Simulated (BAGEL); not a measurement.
**HF/6-31G(d) (density fitting with qzvpp-jkfit, spherical functions) run of [B2H3Cl2]− (SMILES [BH3-]B(Cl)Cl)**

What is the vertical singlet–triplet gap of [B2H3Cl2]− at HF/6-31G* (density fitting with qzvpp-jkfit, spherical functions)? 

Program for the calculation: BAGEL 1.2.2.

**1. The system as given**

The species is [B2H3Cl2]− (7 atoms), meant as a singlet with charge -1. As SMILES, `[BH3-]B(Cl)Cl`. The shape is that of a GFN2-xTB optimisation.

Bond lengths: B1–B2 1.676 Å, B2–Cl3 1.771 Å, B2–Cl4 1.769 Å, B1–H5 1.220 Å, B1–H6 1.220 Å, B1–H7 1.215 Å. Angles: B1–B2–Cl3 126.7°, B1–B2–Cl4 124.1°, Cl3–B2–Cl4 109.2°, B2–B1–H5 109.2°, B2–B1–H6 109.0°, B2–B1–H7 113.6°, H5–B1–H6 106.4°, H5–B1–H7 109.2°, H6–B1–H7 109.1°.

**2. A single-point energy at HF/6-31G(d) (density fitting with qzvpp-jkfit, spherical functions)**

Input file input.json:

```json
{ "bagel" : [

{
  "title" : "molecule",
  "basis" : "6-31gs.json",
  "df_basis" : "qzvpp-jkfit",
  "angstrom" : true,
  "geometry" : [
    { "atom" : "B", "xyz" : [   -0.479780,    0.669680,   -0.082260 ] },
    { "atom" : "B", "xyz" : [    0.522430,   -0.660920,    0.105330 ] },
    { "atom" : "Cl", "xyz" : [    2.144940,   -0.673080,    0.815080 ] },
    { "atom" : "Cl", "xyz" : [    0.095170,   -2.302260,   -0.398440 ] },
    { "atom" : "H", "xyz" : [   -1.536600,    0.460280,    0.490250 ] },
    { "atom" : "H", "xyz" : [   -0.748160,    0.802320,   -1.265090 ] },
    { "atom" : "H", "xyz" : [    0.001990,    1.703980,    0.335130 ] }
  ]
},
{
  "title" : "hf",
  "charge" : -1
},
{
  "title" : "print",
  "file" : "orbitals.molden",
  "orbitals" : true
}

]}
```

The basis set 6-31G* is read from a file made from the Basis Set Exchange's data (not shown).

Launch:

```console
$ BAGEL_NUM_THREADS=1 BAGEL input.json > input.out
```

Output:

```text
* using 1 threads per process

  ===============================================================
  ===============================================================

  *** Geometry ***

  { "atom" : "B", "xyz" : [     -0.906653,      1.265512,     -0.155449 ] },
  { "atom" : "B", "xyz" : [      0.987250,     -1.248958,      0.199045 ] },
  { "atom" : "Cl", "xyz" : [      4.053349,     -1.271937,      1.540278 ] },
  { "atom" : "Cl", "xyz" : [      0.179845,     -4.350641,     -0.752942 ] },
  { "atom" : "H", "xyz" : [     -2.903753,      0.869803,      0.926438 ] },
  { "atom" : "H", "xyz" : [     -1.413817,      1.516165,     -2.390674 ] },
  { "atom" : "H", "xyz" : [      0.003761,      3.220056,      0.633304 ] },

  Number of auxiliary basis functions:      460

  Since a DF basis is specified, we compute 2- and 3-index integrals:
    o Being stored without compression. Storage requirement is 0.018 GB

  Number of basis functions:       70
  Number of electrons      :       47

    * METHOD: MOLECULE                             0.18

  *** RHF ***

  === Nuclear Repulsion ===
   166.7654892369

      * DIIS with orbital gradients will be used.

  === RHF iteration (6-31gs.json) ===
      0       -970.06185547          0.01116129           0.05
      1       -970.14297304          0.00322171           0.05
      2       -970.14941476          0.00092194           0.05
      3       -970.15020296          0.00014971           0.05
      4       -970.15022920          0.00004718           0.04
      5       -970.15023183          0.00001068           0.05
      6       -970.15023194          0.00000372           0.05
      7       -970.15023195          0.00000131           0.05
      8       -970.15023195          0.00000026           0.05
      9       -970.15023195          0.00000007           0.05
     10       -970.15023195          0.00000002           0.04
     11       -970.15023195          0.00000001           0.05
    * SCF iteration converged.

    * Permanent dipole moment:
           (   -1.454739,     1.949728,    -0.267902) a.u.

    * METHOD: HF                                   0.66

    * METHOD: PRINT                                0.01

  ===============================================================
```

It took 1.1 s on 1 thread of Arm Neoverse V2, shared host; peak memory 0.095 GiB.

**3. The triplet**

Input file job.json:

```json
{ "bagel" : [

{
  "title" : "molecule",
  "basis" : "6-31gs.json",
  "df_basis" : "qzvpp-jkfit",
  "angstrom" : true,
  "geometry" : [
    { "atom" : "B", "xyz" : [      -0.479780,       0.669680,      -0.082260 ] },
    { "atom" : "B", "xyz" : [       0.522430,      -0.660920,       0.105330 ] },
    { "atom" : "Cl", "xyz" : [       2.144940,      -0.673080,       0.815080 ] },
    { "atom" : "Cl", "xyz" : [       0.095170,      -2.302260,      -0.398440 ] },
    { "atom" : "H", "xyz" : [      -1.536600,       0.460280,       0.490250 ] },
    { "atom" : "H", "xyz" : [      -0.748160,       0.802320,      -1.265090 ] },
    { "atom" : "H", "xyz" : [       0.001990,       1.703980,       0.335130 ] }
  ]
},

{ "title" : "uhf", "charge" : -1, "nopen" : 2 },

{ "title" : "print", "file" : "orbitals.molden", "orbitals" : true }

]}
```

The basis set 6-31G* is read from a file made from the Basis Set Exchange's data (not shown).

Launch:

```console
$ BAGEL_NUM_THREADS=1 BAGEL job.json > job.out
```

Output:

```text
* using 1 threads per process

  ===============================================================
  ===============================================================

  *** Geometry ***

  { "atom" : "B", "xyz" : [     -0.906653,      1.265512,     -0.155449 ] },
  { "atom" : "B", "xyz" : [      0.987250,     -1.248958,      0.199045 ] },
  { "atom" : "Cl", "xyz" : [      4.053349,     -1.271937,      1.540278 ] },
  { "atom" : "Cl", "xyz" : [      0.179845,     -4.350641,     -0.752942 ] },
  { "atom" : "H", "xyz" : [     -2.903753,      0.869803,      0.926438 ] },
  { "atom" : "H", "xyz" : [     -1.413817,      1.516165,     -2.390674 ] },
  { "atom" : "H", "xyz" : [      0.003761,      3.220056,      0.633304 ] },

  Number of auxiliary basis functions:      460

  Since a DF basis is specified, we compute 2- and 3-index integrals:
    o Being stored without compression. Storage requirement is 0.018 GB

  Number of basis functions:       70
  Number of electrons      :       47

    * METHOD: MOLECULE                             0.18

  *** Open-shell HF ***

  === Nuclear Repulsion ===
   166.7654892369

      * DIIS with orbital gradients will be used.

  === UHF iteration (6-31gs.json) ===
      0       -969.91603767          0.01992190           0.10
      1       -969.99847645          0.00717278           0.10
      2       -970.01179079          0.00367305           0.09
      3       -970.01496196          0.00179107           0.10
      4       -970.01660327          0.00051808           0.10
      5       -970.01678492          0.00015277           0.09
      6       -970.01682213          0.00005345           0.11
      7       -970.01682872          0.00003284           0.10
      8       -970.01683108          0.00001378           0.09
      9       -970.01683116          0.00000530           0.09
     10       -970.01683128          0.00000234           0.09
     11       -970.01683132          0.00000132           0.09
     12       -970.01683133          0.00000053           0.09
     13       -970.01683134          0.00000014           0.09
     14       -970.01683134          0.00000007           0.09
     15       -970.01683134          0.00000005           0.09
     16       -970.01683134          0.00000003           0.09
     17       -970.01683134          0.00000002           0.10
     18       -970.01683134          0.00000001           0.09
     19       -970.01683134          0.00000001           0.10
    * SCF iteration converged.

    * S^2 (UHF) is 2.0131

    * Permanent dipole moment:
           (   -0.693337,     0.862447,    -0.140055) a.u.

    * METHOD: UHF                                  2.01

    * METHOD: PRINT                                0.01

  ===============================================================
```

Wall time 2.5 s (1 thread of Arm Neoverse V2, shared host); peak memory 0.097 GiB.

**4. Summary of results**

Level: HF/6-31G* (density fitting with qzvpp-jkfit, spherical functions).

| quantity | value |
| --- | --- |
| singlet: total energy | -970.15023 Eh |
| singlet: HOMO energy | -5.31 eV |
| singlet: LUMO energy | 7.99 eV |
| singlet: HOMO–LUMO gap (to an unbound level, set by the basis) | 13.30 eV |
| triplet: total energy | -970.01683 Eh |
| triplet: ⟨S²⟩ | 2.013 |
| vertical energy of the triplet above the singlet | 3.630 eV |

**Reading.** At this shape the triplet lies 3.63 eV (84 kcal/mol) above the singlet. 
